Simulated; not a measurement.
# HgMo3: one candidate structure, part 2 of 3

Aim: relax HgMo3 from this start, BiF3 (D0_3) type (Fm-3m, No. 225), and see where it ends.

DFT PBE, scalar-relativistic, plane waves, PAW. The steps go on from the part before.

### Step 4. Coarse relaxation (candidate A)

input.yaml

```yaml
crystal:
  lattice:
    - [0.0, 3.2306239028, 3.2306239028]
    - [3.2306239028, 0.0, 3.2306239028]
    - [3.2306239028, 3.2306239028, 0.0]
  atoms:
    - { symbol: Hg, position: [0.0, 0.0, 0.0] }
    - { symbol: Mo, position: [0.5, 0.5, 0.5] }
    - { symbol: Mo, position: [0.25, 0.25, 0.25] }
    - { symbol: Mo, position: [0.75, 0.75, 0.75] }
basis:
  ecutwfc: 420
kpoints:
  mp_grid: { grid: [6, 6, 6] }
hamiltonian:
  xc: pbe
scf:
  occupations: { method: gaussian, width: 0.1 }
  lower_state_search: "off"
output:
  forces: true
  stress: true
  eigenvalues: true
relax:
  adjacent_minimum: "off"
  f_tol: 0.04
  max_steps: 70
  cell: { stress_tol: 0.4 }
```

The run is started by

```
> dft run input.yaml --threads 1 --pin off --max-ram 2560MiB --backend cpu --events-out ev --progress --plain --runs-dir out
```

Standard output:

```text
Warning: RAYON_NUM_THREADS=1 ignored (pool sized by the plan → 1); use --threads N
Engine: dft, x86_64-unknown-linux-gnu
Pseudopotentials: kind: paw
Pseudopotential: Hg, paw, valence charge 20, recommended cutoff 420 eV (normal), Hg.paw
Pseudopotential: Mo, paw, valence charge 14, recommended cutoff 420 eV (normal), Mo.paw
Functional definition: PBE
  parameter kappa = 0.804
  parameter beta = 0.06672455060314922
  exchange = pbe_x(kappa = kappa, mu = beta*pi^2/3)
  correlation = pbe_c(beta = beta)
Crystal: 4 atoms, lattice volume = 67.436 Å³
Basis set: ecut = 420 eV, 1363 PW (Γ), exchange–correlation on 64×64×64 points (8 copies of the dense FFT grid, shifted against one another)
Bands: 38, of which v1, the nominal top of the filled ones, is band 31 counted from 1 (30 counted from 0)
Symmetry: 48 space group operations
Space group: Fm-3m (ITA 225), of the structure as read, at distance tolerance 4.1e-5 Å
k-points: 16 of 216
Non-local potential: Hg, projectors of the file, l = 0: 3, l = 1: 2, l = 2: 2, l = 3: 1
Non-local potential: Mo, projectors of the file, l = 0: 3, l = 1: 2, l = 2: 2, l = 3: 1
PAW form: soft (Blöchl's): semilocal exchange-correlation on the pseudo side does not see the compensation charge
PAW one-centre angular grid: Hg, 590 points (default); XC on 64 Gauss nodes
PAW one-centre angular grid: Mo, 590 points (default); XC on 64 Gauss nodes
Initial density: superposition of atomic densities (neutral atoms: chi_scale 0, normalization atom), corrected by the library's trained network
Initial wavefunctions: pseudopotential atomic-orbital guess
Functional: x = pbe(κ = 0.804, μ = 0.2195149727645171), c = pbe(β = 0.06672455060314922)
SCF iter   1: F=—  HF=-28679.100472 eV  |F-HF|=—  |Δ(HF+E_count)|=         —  Δρ=4.62e-3  dr2=1.95e-2  ethr=1.77e-3  ⟨swp⟩=5.3  Hψ=1967  notcnv=0
preconditioner: auto → Kerker (q_TF=auto, 2.690 Å⁻¹)  [metal: Δε(μ)=0.033 eV  Ē_g=6.071 eV  σ=0.100 eV  W_gap=0.18  n_scr=14 (ndim 8)  ℏωp=24.8 eV  f_vac=0.000  D(μ)=6.68/eV (n_scr^D=64)]
SCF iter   2: F=—  HF=-28679.100348 eV  |F-HF|=—  |Δ(HF+E_count)|=   1.24e-4  Δρ=2.44e-3  dr2=5.74e-3  ethr=3.15e-5  ⟨swp⟩=2.0  Hψ=846  notcnv=0
SCF iter   3: F=—  HF=-28679.099125 eV  |F-HF|=—  |Δ(HF+E_count)|=   1.22e-3  Δρ=4.12e-4  dr2=1.77e-4  ethr=9.26e-6  ⟨swp⟩=2.0  Hψ=801  notcnv=0
SCF iter   4: F=—  HF=-28679.099088 eV  |F-HF|=—  |Δ(HF+E_count)|=   3.72e-5  Δρ=8.70e-5  dr2=5.91e-6  ethr=2.85e-7  ⟨swp⟩=2.0  Hψ=812  notcnv=0
SCF iter   5: F=—  HF=-28679.099094 eV  |F-HF|=—  |Δ(HF+E_count)|=   6.36e-6  Δρ=1.78e-5  dr2=2.17e-7  ethr=9.53e-9  ⟨swp⟩=2.6  Hψ=1028  notcnv=0
SCF iter   6: F=-28679.099094 eV  HF=-28679.099094 eV  |F-HF|=1.18e-9  |Δ(HF+E_count)|=   3.07e-8  Δρ=3.63e-6  dr2=5.88e-9  ethr=1.61e-10  ⟨swp⟩=7.8  Hψ=2226  notcnv=0
SCF 1 converged in 6 iterations: F = -28679.099094 eV  dr2 = 5.88e-9
relax step   1: F+E_penalty+E_count = -28679.09909443 eV  Δ(F+E_penalty+E_count) = +0.000e0 eV  max|allowed force component| = 1.388e-17 eV/Å  Δτ_max = 0.0000 Å  P = +0.574 GPa  Ω = 67.436 Å³  (6 SCF iters, dr2 threshold 1.00e-7 eV, accepted)
Crystal: 4 atoms, lattice volume = 68.105 Å³
Initial density: handed on by an earlier stage of this run
Initial wavefunctions: those handed on with the density
iter 1 solved again at ethr=6.05e-7 eV; its pass at ethr=3.10e-3 eV (dr2=3.75e-4 eV) is discarded
SCF iter   1: F=—  HF=-28679.097116 eV  |F-HF|=—  |Δ(HF+E_count)|=         —  Δρ=8.07e-4  dr2=6.06e-4  ethr=6.05e-7  ⟨swp⟩=2.0  Hψ=2557  notcnv=0
eigensolver tolerance schedule calibrated: the retry pair's looser diagonalisation under-reported the residual by θ = 0.38 (0.10/decade); ethr = c·dr2/N_el runs at the constant in force after the calibration composes with the one it found (an armed cap, an earlier calibration), c = 9.5e-2
preconditioner: auto → Kerker (q_TF=auto, 2.686 Å⁻¹)  [metal: Δε(μ)=0.025 eV  Ē_g=5.966 eV  σ=0.100 eV  W_gap=0.14  n_scr=14 (ndim 8)  ℏωp=24.6 eV  f_vac=0.000  D(μ)=6.63/eV (n_scr^D=64)]
SCF iter   2: F=—  HF=-28679.097019 eV  |F-HF|=—  |Δ(HF+E_count)|=   9.69e-5  Δρ=4.25e-4  dr2=1.67e-4  ethr=6.05e-7  ⟨swp⟩=2.0  Hψ=700  notcnv=0
SCF iter   3: F=—  HF=-28679.096988 eV  |F-HF|=—  |Δ(HF+E_count)|=   3.14e-5  Δρ=1.05e-4  dr2=7.92e-6  ethr=2.56e-7  ⟨swp⟩=2.0  Hψ=768  notcnv=0
iter 4 did not close the SCF: its close was put off for the readings that it lacked (scf_convergence_deferred on its scf_iter line)
SCF iter   4: F=-28679.096986 eV  HF=-28679.096986 eV  |F-HF|=5.99e-8  |Δ(HF+E_count)|=   1.58e-6  Δρ=1.63e-5  dr2=1.54e-7  ethr=1.22e-8  ⟨swp⟩=2.0  Hψ=780  notcnv=0
iter 5 did not close the SCF: its close was put off for the readings that it lacked (scf_convergence_deferred on its scf_iter line)
SCF iter   5: F=-28679.096986 eV  HF=-28679.096986 eV  |F-HF|=9.27e-9  |Δ(HF+E_count)|=   4.16e-8  Δρ=4.10e-6  dr2=1.42e-8  ethr=2.36e-10  ⟨swp⟩=2.0  Hψ=1052  notcnv=0
SCF iter   6: F=-28679.096986 eV  HF=-28679.096986 eV  |F-HF|=6.55e-11  |Δ(HF+E_count)|=   2.42e-9  Δρ=7.14e-7  dr2=3.17e-10  ethr=2.17e-11  ⟨swp⟩=1.4  Hψ=1522  notcnv=0
SCF 2 converged in 6 iterations: F = -28679.096986 eV  dr2 = 3.17e-10
relax step   2: F+E_penalty+E_count = -28679.09698608 eV  Δ(F+E_penalty+E_count) = +2.108e-3 eV  max|allowed force component| = 7.401e-17 eV/Å  Δτ_max = 0.0000 Å  P = -1.466 GPa  Ω = 68.105 Å³  energy of the carried Pulay correction = -2.034e-4 eV  (6 SCF iters, dr2 threshold 4.00e-7 eV, rejected (line search))
Crystal: 4 atoms, lattice volume = 67.623 Å³
iter 1 solved again at ethr=3.09e-7 eV; its pass at ethr=3.10e-3 eV (dr2=1.92e-4 eV) is discarded
SCF iter   1: F=—  HF=-28679.099437 eV  |F-HF|=—  |Δ(HF+E_count)|=         —  Δρ=5.81e-4  dr2=3.09e-4  ethr=3.09e-7  ⟨swp⟩=2.0  Hψ=2550  notcnv=0
preconditioner: auto → Kerker (q_TF=auto, 2.689 Å⁻¹)  [metal: Δε(μ)=0.026 eV  Ē_g=5.990 eV  σ=0.100 eV  W_gap=0.14  n_scr=14 (ndim 8)  ℏωp=24.7 eV  f_vac=0.000  D(μ)=6.66/eV (n_scr^D=64)]
SCF iter   2: F=—  HF=-28679.099389 eV  |F-HF|=—  |Δ(HF+E_count)|=   4.84e-5  Δρ=3.05e-4  dr2=8.53e-5  ethr=3.09e-7  ⟨swp⟩=2.0  Hψ=701  notcnv=0
SCF iter   3: F=—  HF=-28679.099374 eV  |F-HF|=—  |Δ(HF+E_count)|=   1.54e-5  Δρ=7.50e-5  dr2=3.99e-6  ethr=1.38e-7  ⟨swp⟩=2.0  Hψ=762  notcnv=0
SCF iter   4: F=—  HF=-28679.099367 eV  |F-HF|=—  |Δ(HF+E_count)|=   6.37e-6  Δρ=1.16e-5  dr2=7.63e-8  ethr=6.44e-9  ⟨swp⟩=2.1  Hψ=803  notcnv=0
SCF iter   5: F=—  HF=-28679.099367 eV  |F-HF|=—  |Δ(HF+E_count)|=   2.05e-8  Δρ=2.90e-6  dr2=7.10e-9  ethr=1.23e-10  ⟨swp⟩=2.0  Hψ=1054  notcnv=0
SCF iter   6: F=-28679.099367 eV  HF=-28679.099367 eV  |F-HF|=2.18e-11  |Δ(HF+E_count)|=   1.22e-9  Δρ=5.06e-7  dr2=1.41e-10  ethr=4.13e-12  ⟨swp⟩=4.0  Hψ=1898  notcnv=0
SCF 3 converged in 6 iterations: F = -28679.099367 eV  dr2 = 1.41e-10
relax step   3: F+E_penalty+E_count = -28679.09936711 eV  Δ(F+E_penalty+E_count) = -2.727e-4 eV  max|allowed force component| = 2.174e-16 eV/Å  Δτ_max = 0.0000 Å  P = -0.007 GPa  Ω = 67.623 Å³  energy of the carried Pulay correction = -5.700e-5 eV  (6 SCF iters, accepted)
Initial wavefunctions: pseudopotential atomic-orbital guess (no wavefunctions were taken with the density)
iter 1 solved again at ethr=1.59e-8 eV; its pass at ethr=3.10e-3 eV (dr2=9.85e-6 eV) is discarded
SCF iter   1: F=—  HF=-28679.099411 eV  |F-HF|=—  |Δ(HF+E_count)|=         —  Δρ=1.38e-4  dr2=2.70e-7  ethr=1.59e-8  ⟨swp⟩=3.7  Hψ=3583  notcnv=0
preconditioner: auto → Kerker (q_TF=auto, 2.689 Å⁻¹)  [metal: Δε(μ)=0.026 eV  Ē_g=5.997 eV  σ=0.100 eV  W_gap=0.14  n_scr=14 (ndim 8)  ℏωp=24.7 eV  f_vac=0.000  D(μ)=6.67/eV (n_scr^D=64)]
SCF iter   2: F=—  HF=-28679.099426 eV  |F-HF|=—  |Δ(HF+E_count)|=   1.49e-5  Δρ=7.00e-5  dr2=6.96e-8  ethr=4.35e-10  ⟨swp⟩=1.1  Hψ=612  notcnv=0
iter 3 did not close the SCF: its close was put off for the readings that it lacked (scf_convergence_deferred on its scf_iter line)
SCF iter   3: F=-28679.099433 eV  HF=-28679.099433 eV  |F-HF|=1.24e-10  |Δ(HF+E_count)|=   7.00e-6  Δρ=4.78e-7  dr2=1.89e-10  ethr=1.12e-10  ⟨swp⟩=1.0  Hψ=608  notcnv=0
iter 4 did not close the SCF: its close was put off for the readings that it lacked (scf_convergence_deferred on its scf_iter line)
SCF iter   4: F=-28679.099433 eV  HF=-28679.099433 eV  |F-HF|=2.55e-11  |Δ(HF+E_count)|=  5.82e-11  Δρ=2.18e-7  dr2=3.96e-11  ethr=1.00e-12  ⟨swp⟩=1.8  Hψ=669  notcnv=0
iter 5 did not close the SCF: its close was put off for the readings that it lacked (scf_convergence_deferred on its scf_iter line)
SCF iter   5: F=-28679.099433 eV  HF=-28679.099433 eV  |F-HF|=7.28e-12  |Δ(HF+E_count)|=    0.00e0  Δρ=3.12e-8  dr2=5.07e-13  ethr=1.00e-12  ⟨swp⟩=1.0  Hψ=608  notcnv=0
iter 6 did not close the SCF: its close was put off for the readings that it lacked (scf_convergence_deferred on its scf_iter line)
SCF iter   6: F=-28679.099433 eV  HF=-28679.099433 eV  |F-HF|=0.00e0  |Δ(HF+E_count)|=  3.64e-12  Δρ=1.11e-8  dr2=9.36e-14  ethr=1.00e-12  ⟨swp⟩=1.0  Hψ=608  notcnv=0
SCF iter   7: F=-28679.099433 eV  HF=-28679.099433 eV  |F-HF|=1.09e-11  |Δ(HF+E_count)|=  3.64e-12  Δρ=2.36e-9  dr2=3.18e-15  ethr=1.00e-12  ⟨swp⟩=1.0  Hψ=1280  notcnv=0
SCF 4 converged in 7 iterations: F = -28679.099433 eV  dr2 = 3.18e-15
relax step   4: F+E_penalty+E_count = -28679.09943330 eV  Δ(F+E_penalty+E_count) = -6.619e-5 eV  max|allowed force component| = 1.897e-16 eV/Å  Δτ_max = 0.0000 Å  P = -0.008 GPa  Ω = 67.623 Å³  stress off target by 8.03e-3 GPa  SCF on the basis re-selected at this cell (its energy is not comparable with the rows above)  (7 SCF iters)
basis re-selected at this cell: Δ(F+E_penalty+E_count) = -6.619e-5 eV, ΔP = -0.001 GPa vs the last step (what re-selecting the basis moved, of the pressure what is left beyond the Pulay correction that the steps carried, after the strain that the cell walked since its last selection, with what the two solves' SCF thresholds leave and, on support functions, any second-order correction that the steps lacked; it is no measure of the basis error at this ecutwfc). This SCF's stress stands 8.03e-3 GPa from its target on what of the cell is left free (relax.cell.stress_tol is 4.00e-1 GPa) and its largest allowed force component is 1.90e-16 eV/Å (relax.f_tol is 4.00e-2 eV/Å): within both
SCF converged after 7 iterations
Free energy (F): -28679.099433 eV
Harris-Foulkes:  -28679.099433 eV  (|F-HF|=1.09e-11)
Internal energy: -28679.066090 eV  (E = F + TS)
E sigma→0 (E₀):  -28679.082762 eV
Entropy (-TS):   -0.033343 eV (-8.336 meV/atom)
Fermi energy:    19.939625 eV
--- Per-component energies (eV) ---
  E_band       = -499.466022
  E_kinetic    = 1924.046202
  E_local      = -4670.787071  (includes V_loc(G=0)·N_el)
  E_nonlocal   = 498.619559
  E_hartree    = 1783.312278
  E_xc         = -770.682988
  E_vxc        = -949.200787  (∫ρ·V_xc dr)
  E_paw        = -19545.792691  (= ΣΔE_a)
  E_vpaw       = -868.769521  (= ΣTr[D̂ρ^β])
  E_aug_tail   = 0.001039  (compensation charges beyond the density's cutoff)
  E_ewald      = -7897.782419
  E_smearing   = -0.033343  (= −TS)
  E_closure    = 0.000000  (closes the sum)
  Σ components = -28679.099433   (vs F -28679.099433, Δ=0.00e0)
--- Forces (eV/Å), atoms counted from 1 ---
  atom   1  Hg    -0.00000000     0.00000000     0.00000000
  atom   2  Mo     0.00000000    -0.00000000    -0.00000000
  atom   3  Mo     0.00000000     0.00000000     0.00000000
  atom   4  Mo    -0.00000000    -0.00000000    -0.00000000
  max |Σ_I F_I| component: 1.85e-17 eV/Å
--- Stress (GPa, compression-positive) ---
       -0.008031      -0.000000      -0.000000
       -0.000000      -0.008031      -0.000000
       -0.000000      -0.000000      -0.008031
  P = ⅓ Tr σ = -0.0080 GPa (-0.080 kbar)
--- Band table (eV; the first three rows and the last of 16) ---
  k-point 0: bands = ["-95.5184", "-43.9484", "-43.9484", "-43.9484", "-41.0876", "-40.8597", "-40.8283", "-15.2769", "-15.2769", "-15.2769", "-15.0588", "-15.0588", "-15.0588", "-14.7030", "-14.7030", "-14.7030", "11.3696", "12.0190", "12.0190", "12.2693", "12.2693", "12.2693", "17.0181", "17.0181", "17.0181", "17.4333", "17.4333", "18.3436", "18.3436", "18.3436", "21.8265", "21.8265", "22.2452", "22.2452", "22.2452", "22.3174", "22.3174", "24.0072"]
  k-point 1: bands = ["-95.5184", "-43.9488", "-43.9484", "-43.9484", "-41.0764", "-40.8626", "-40.8364", "-15.3073", "-15.3043", "-15.3043", "-15.0322", "-15.0322", "-14.9874", "-14.7461", "-14.7017", "-14.7017", "11.7300", "12.1105", "12.1105", "12.2260", "12.2621", "12.2621", "16.7049", "16.7416", "16.7416", "17.8161", "17.8161", "18.3614", "18.3614", "18.4398", "20.9890", "21.5296", "21.5296", "21.7871", "21.7871", "22.4466", "22.4466", "24.6575"]
  k-point 2: bands = ["-95.5184", "-43.9495", "-43.9485", "-43.9485", "-41.0510", "-40.8720", "-40.8520", "-15.3467", "-15.3467", "-15.3130", "-14.9924", "-14.9924", "-14.9412", "-14.7903", "-14.6982", "-14.6982", "12.0821", "12.2437", "12.2437", "12.3005", "12.3005", "12.7444", "16.0880", "16.6648", "16.6648", "17.6788", "17.6788", "17.9735", "18.9373", "18.9373", "20.0644", "20.6298", "20.6298", "21.6742", "21.6742", "22.1487", "22.1487", "24.2528"]
  k-point 15: bands = ["-95.5184", "-43.9498", "-43.9490", "-43.9486", "-41.0142", "-40.8833", "-40.8772", "-15.4699", "-15.3908", "-15.2200", "-15.0857", "-14.8760", "-14.8655", "-14.7976", "-14.7154", "-14.6941", "11.9672", "12.1555", "12.1715", "12.2669", "12.4410", "13.5222", "16.0043", "16.6369", "17.7778", "17.8294", "17.8820", "18.1932", "18.8817", "19.0536", "19.6362", "20.3188", "20.9510", "21.0424", "21.4792", "21.6368", "22.4309", "22.7782"]
--- Relaxed structure (3 steps of the walk, 2 accepted, 1 SCFs on fresh bases) ---
  F+E_penalty+E_count = -28679.09943330 eV   max|allowed force component| = 1.897e-16 eV/Å   (the final SCF, on the basis selected at the relaxed cell)
  cell:  # Å, volume = 67.6226 Å³
    - [7.96151880139936e-36, 3.233607836686213, 3.233607836686213]
    - [3.233607836686213, 5.573063160979552e-36, 3.233607836686213]
    - [3.233607836686213, 3.233607836686213, 1.353458196237891e-35]
  atoms:
    - { symbol: Hg, position: [-1.4633596402134465e-36, 2.1364272102632554e-36, -9.13858091233432e-37] }
    - { symbol: Mo, position: [0.5, 0.5, 0.5] }
    - { symbol: Mo, position: [0.25, 0.25, 0.25] }
    - { symbol: Mo, position: [0.75, 0.75, 0.75] }
```

Run time: 10 s. Hardware: 1 thread of Intel Xeon Platinum 8259CL at 2.50GHz (Skylake/Cascade Lake), shared host; peak memory 0.39 GiB.

Relaxation path:

| step | E - E(step 1) (eV/cell) | largest force component (eV/Å) | pressure (GPa) | volume (Å³) |
| --- | --- | --- | --- | --- |
| 1 | 0.0000 | 0.0000 | 0.57 | 67.44 |
| 2 | 0.0021 | 0.0000 | -1.47 | 68.11 |
| 3 | -0.0003 | 0.0000 | -0.01 | 67.62 |
| 4 | -0.0003 | 0.0000 | -0.01 | 67.62 |

Step 1 is the start. Step 4 repeats the geometry before it on a plane-wave basis chosen anew for that cell, so its energy need not be comparable with the rows above. Step 2 was tried and not accepted.

Lengths and angles in the start's conventional setting:

|  | before | after | change |
| --- | --- | --- | --- |
| a (Å) | 6.461 | 6.467 | +0.1 % |
| b (Å) | 6.461 | 6.467 | +0.1 % |
| c (Å) | 6.461 | 6.467 | +0.1 % |
| volume (Å³/atom) | 16.86 | 16.91 | +0.3 % |
| shortest distance (Å) | 2.798 | 2.800 | +0.1 % |
| space group (0.01 Å) | Fm-3m | Fm-3m | same |

The run keeps the 48 symmetry operations of the start, so it could not have lowered the symmetry.

(Part 2 of 3 ends here.)
